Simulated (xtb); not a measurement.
**C2H9BSi (SMILES BC(C)[SiH3]): GFN2-xTB**

Aim: a geometry optimisation of C2H9BSi. 

Program for the calculation: xtb 6.7.1.

2 further runs of the same task are left out: 2 set aside as unsound or not needed.

## Step 1: The system as given

The species is C2H9BSi (13 atoms), meant as a singlet with charge 0. As SMILES, `BC(C)[SiH3]`. All atoms were displaced at random from a relaxed shape. The run starts from this shape.

Bond lengths: B1–C2 1.657 Å, C2–C3 1.555 Å, C2–Si4 1.921 Å, B1–H5 1.172 Å, B1–H6 1.201 Å, C2–H7 1.016 Å, C3–H8 1.002 Å, C3–H9 1.085 Å, C3–H10 1.035 Å, Si4–H11 1.296 Å, Si4–H12 1.401 Å, Si4–H13 1.451 Å. Some angles: B1–C2–C3 115.4°, B1–C2–Si4 103.1°, C3–C2–Si4 114.8°, B1–C2–H7 102.7°, C3–C2–H7 106.9°, Si4–C2–H7 113.4°, C2–B1–H5 120.1°, C2–B1–H6 115.8°, C2–C3–H8 114.9°, C2–C3–H9 109.2°.

## Step 2: A geometry optimisation at GFN2-xTB

.CHRG reads:

```
0
```

.UHF reads:

```
0
```

xtb.inp reads:

```
$opt
   hessian=lindh-d2
$end
```

input.xyz reads:

```xyz
13
C2H9BSi
B     -0.78089     1.16640    -0.94935
C      0.39008     0.22422    -0.25260
C      0.85281     0.67245     1.16316
Si    -0.36626    -1.53931    -0.33170
H     -0.96740     1.11455    -2.10527
H     -1.54660     1.69491    -0.18958
H      1.18128     0.35290    -0.87728
H      1.16043     1.62398     1.22499
H      1.54888    -0.06025     1.55896
H     -0.02500     0.71838     1.70981
H     -0.54037    -1.96753    -1.54200
H     -1.47593    -1.60085     0.52108
H      0.70378    -2.35167     0.21683
```

The run is started by

```
xtb input.xyz --gfn2 -o normal -I xtb.inp -P 1 > xtb.out
```

Log:

```text
* xtb version 6.7.1
[...]
          :  # basis functions                  31          :
[...]
          :  # electrons                        24          :
[...]
          :  Hamiltonian                  GFN2-xTB          :
[...]
          :  net charge                          0          :
          :  unpaired electrons                  0          :
[...]
   *** convergence criteria satisfied after 13 iterations ***
[...]
   *** GEOMETRY OPTIMIZATION CONVERGED AFTER 8 ITERATIONS ***
[...]
   *** convergence criteria satisfied after 3 iterations ***
[...]
         ::                     SUMMARY                     ::
         :::::::::::::::::::::::::::::::::::::::::::::::::::::
         :: total energy             -11.814603329635 Eh    ::
         :: gradient norm              0.000699272840 Eh/a0 ::
         :: HOMO-LUMO gap              4.036649693279 eV    ::
         ::.................................................::
         :: SCC energy               -11.970633471742 Eh    ::
         :: -> isotropic ES            0.033810488855 Eh    ::
         :: -> anisotropic ES          0.006924960923 Eh    ::
         :: -> anisotropic XC          0.004223735456 Eh    ::
         :: -> dispersion             -0.007490675989 Eh    ::
         :: repulsion energy           0.156030142107 Eh    ::
         :: add. restraining           0.000000000000 Eh    ::
         :: total charge              -0.000000000000 e     ::
         :::::::::::::::::::::::::::::::::::::::::::::::::::::
[...]
        12        2.0000           -0.3847404             -10.4693 (HOMO)
        13                         -0.2363962              -6.4327 (LUMO)
[...]
     #   Z          covCN         q      C6AA      α(0)
     1   5 B        2.849     0.226    17.880     7.061
     2   6 C        3.671    -0.182    24.332     7.071
     3   6 C        3.771    -0.099    22.425     6.748
     4  14 Si       3.714     0.473    97.778    18.934
     5   1 H        0.938    -0.117     6.177     3.886
     6   1 H        0.938    -0.111     5.963     3.818
     7   1 H        0.924     0.019     2.751     2.594
     8   1 H        0.925     0.028     2.618     2.531
     9   1 H        0.925     0.020     2.739     2.588
    10   1 H        0.925     0.025     2.655     2.548
    11   1 H        0.918    -0.098     5.490     3.664
    12   1 H        0.918    -0.094     5.347     3.617
    13   1 H        0.917    -0.090     5.222     3.574
[...]
     #   Z sym  total        # sym  WBO       # sym  WBO       # sym  WBO
 ---------------------------------------------------------------------------
     1   5 B    3.233 --     2 C    1.135     6 H    0.979     5 H    0.979
     2   6 C    3.968 --     1 B    1.135     3 C    1.019     7 H    0.959
                             4 Si   0.780
     3   6 C    3.997 --     2 C    1.019    10 H    0.991     9 H    0.990
                             8 H    0.984
     4  14 Si   3.555 --    12 H    0.897    11 H    0.895    13 H    0.888
                             2 C    0.780
     5   1 H    0.986 --     1 B    0.979
     6   1 H    0.988 --     1 B    0.979
     7   1 H    1.000 --     2 C    0.959
     8   1 H    0.999 --     3 C    0.984
     9   1 H    1.000 --     3 C    0.990
    10   1 H    0.999 --     3 C    0.991
[...]
molecular dipole:
                 x           y           z       tot (Debye)
 q only:        0.062      -0.529       0.074
   full:        0.187      -0.217       0.116       0.784
molecular quadrupole (traceless):
[...]
          | TOTAL ENERGY              -11.814603329635 Eh   |
          | GRADIENT NORM               0.000699272840 Eh/α |
          | HOMO-LUMO GAP               4.036649693279 eV   |
           -------------------------------------------------
[...]
```

Standard error:

```text
normal termination of xtb
```

It also wrote xtbopt.xyz:

```text
13
 energy: -11.814603329635 gnorm: 0.000699272840 xtb: 6.7.1
B           -0.79067688445954        1.12355473378761       -0.90151136527030
C            0.35764271584189        0.29863965159207       -0.27789145314883
C            0.78913692695319        0.66791391055361        1.14262126933154
Si          -0.30980057306879       -1.51057445356362       -0.28944126529842
H           -0.91415735032604        1.16852935478895       -2.06580979214483
H           -1.57017514010043        1.67204064021010       -0.22027038083307
H            1.24582119775881        0.26662876055021       -0.91632504415779
H            1.23017784051429        1.66417354867438        1.15622929835702
H            1.52943282403826       -0.03089371864653        1.53234875335328
H           -0.06308044428078        0.67045384944782        1.81801158803784
H           -0.60454844868116       -1.95634738728526       -1.65231480039107
H           -1.51208807161933       -1.63308293008878        0.53871358916930
H            0.74712540742963       -2.35285596002049        0.28268960299534
```

Wall time 0.066 s (1 thread of AMD EPYC 9R45 (Zen 5), shared host).

The path in brief:

| step | energy from the first frame kept (eV) |
| --- | --- |
| 0 | 0.0000 |
| 1 | -1.0325 |
| 2 | -1.1202 |
| 3 | -1.1003 |
| 4 | -1.1610 |
| 5 | -1.1619 |
| 6 | -1.1623 |
| 7 | -1.1624 |

After the run. Bond lengths: B1–C2 1.545 Å, C2–C3 1.530 Å, C2–Si4 1.928 Å, B1–H5 1.172 Å, B1–H6 1.172 Å, C2–H7 1.094 Å, C3–H8 1.090 Å, C3–H9 1.090 Å, C3–H10 1.087 Å, Si4–H11 1.464 Å, Si4–H12 1.465 Å, Si4–H13 1.468 Å. Some angles: B1–C2–C3 117.1°, B1–C2–Si4 104.0°, C3–C2–Si4 109.2°, B1–C2–H7 112.5°, C3–C2–H7 108.7°, Si4–C2–H7 104.5°, C2–B1–H5 120.0°, C2–B1–H6 120.6°, C2–C3–H8 110.3°, C2–C3–H9 111.6°.

## Step 3: Results

Level: GFN2-xTB.

| quantity | value |
| --- | --- |
| total energy at the end | -11.81460 Eh |
| dipole moment | 0.78 D |
| HOMO energy | -10.47 eV |
| LUMO energy | -6.43 eV |
| HOMO–LUMO gap | 4.04 eV |
| dispersion energy | -19.67 kJ/mol |
| mean polarisability (D4 model) | 68.6 bohr³ |

**Reading.** At the final geometry: Bond lengths: B1–C2 1.545 Å, C2–C3 1.530 Å, C2–Si4 1.928 Å, B1–H5 1.172 Å, B1–H6 1.172 Å, C2–H7 1.094 Å, C3–H8 1.090 Å, C3–H9 1.090 Å, C3–H10 1.087 Å, Si4–H11 1.464 Å, Si4–H12 1.465 Å, Si4–H13 1.468 Å. Some angles: B1–C2–C3 117.1°, B1–C2–Si4 104.0°, C3–C2–Si4 109.2°, B1–C2–H7 112.5°, C3–C2–H7 108.7°, Si4–C2–H7 104.5°, C2–B1–H5 120.0°, C2–B1–H6 120.6°, C2–C3–H8 110.3°, C2–C3–H9 111.6°. The optimisation took 8 steps and changed the energy by -1.162 eV.
